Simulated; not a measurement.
# ClHZn: the cost of one run

Program: an electronic-structure code through its Python package. Level of theory: MP2/def2-TZVP. These are calculated values, not measurements.

## 1. Starting point

Bond lengths: Cl1–Zn2 2.091 Å, Zn2–H3 1.694 Å. Angles: Cl1–Zn2–H3 166.6°.

The script holds or builds the structure itself.

## 2. The script

Contents of clhzn.py:

```python
"""Potential curve of ClHZn along one bond."""

from dataclasses import dataclass

import dft as az
import numpy as np


@dataclass(frozen=True)
class Settings:
    basis_set: str = "def2-TZVP"
    level: str = "mp2"


opts = Settings()

GEOMETRY = """
Cl    1.66800   -0.54930    0.84470
Zn   -0.15130   -0.11910   -0.09280
H    -1.52760    0.60370   -0.76510
"""


def main() -> None:
    mol = az.Crystal.molecule()
    for line in GEOMETRY.strip().splitlines():
        symbol, *xyz = line.split()
        mol = mol.atom(symbol, [float(v) for v in xyz])

    symbols = [site.symbol for site in mol.cartesian_sites]
    start = np.array([site.position_ang for site in mol.cartesian_sites])
    axis = (start[2] - start[1]) / np.linalg.norm(start[2] - start[1])
    moving = [2]
    lengths, energies = [1.49, 1.558, 1.626, 1.694, 1.761, 1.829, 1.897, 1.999], []
    for length in lengths:
        xyz = start.copy()
        xyz[moving] += (length - np.linalg.norm(start[2] - start[1])) * axis
        point = az.Crystal.molecule()
        for symbol, place in zip(symbols, xyz):
            point = point.atom(symbol, place.tolist())
        base = (
            point.calculation()
            .basis(gaussian=opts.basis_set)
            .correlation(opts.level)
        )
        rep = base.run(threads=1).report
        energies.append(rep["free_energy_ev"])
        print(f"r = {length:6.3f} A  E = {energies[-1]:.5f} eV  <S^2> = {abs(rep['mean_field']['state']['spin_squared']):.3f}")

    # quartic fit about the minimum
    fit = np.polynomial.Polynomial.fit(lengths, np.array(energies) - min(energies), 4).convert()
    roots = [r.real for r in fit.deriv().roots() if abs(r.imag) < 1e-9 and fit.deriv(2)(r.real) > 0]
    r_e = min(roots, key=lambda r: abs(r - lengths[int(np.argmin(energies))]))
    print(f"minimum of the fit at {r_e:.4f} A, force constant {fit.deriv(2)(r_e):.2f} eV/A^2")


if __name__ == "__main__":
    main()
```

## 3. Running it

Started as:

```console
$ python clhzn.py
```

Q: Estimate wall time and peak memory on 1 thread of Arm Neoverse V2, shared host.

About 7.8 s, with a peak of 0.21 GiB.
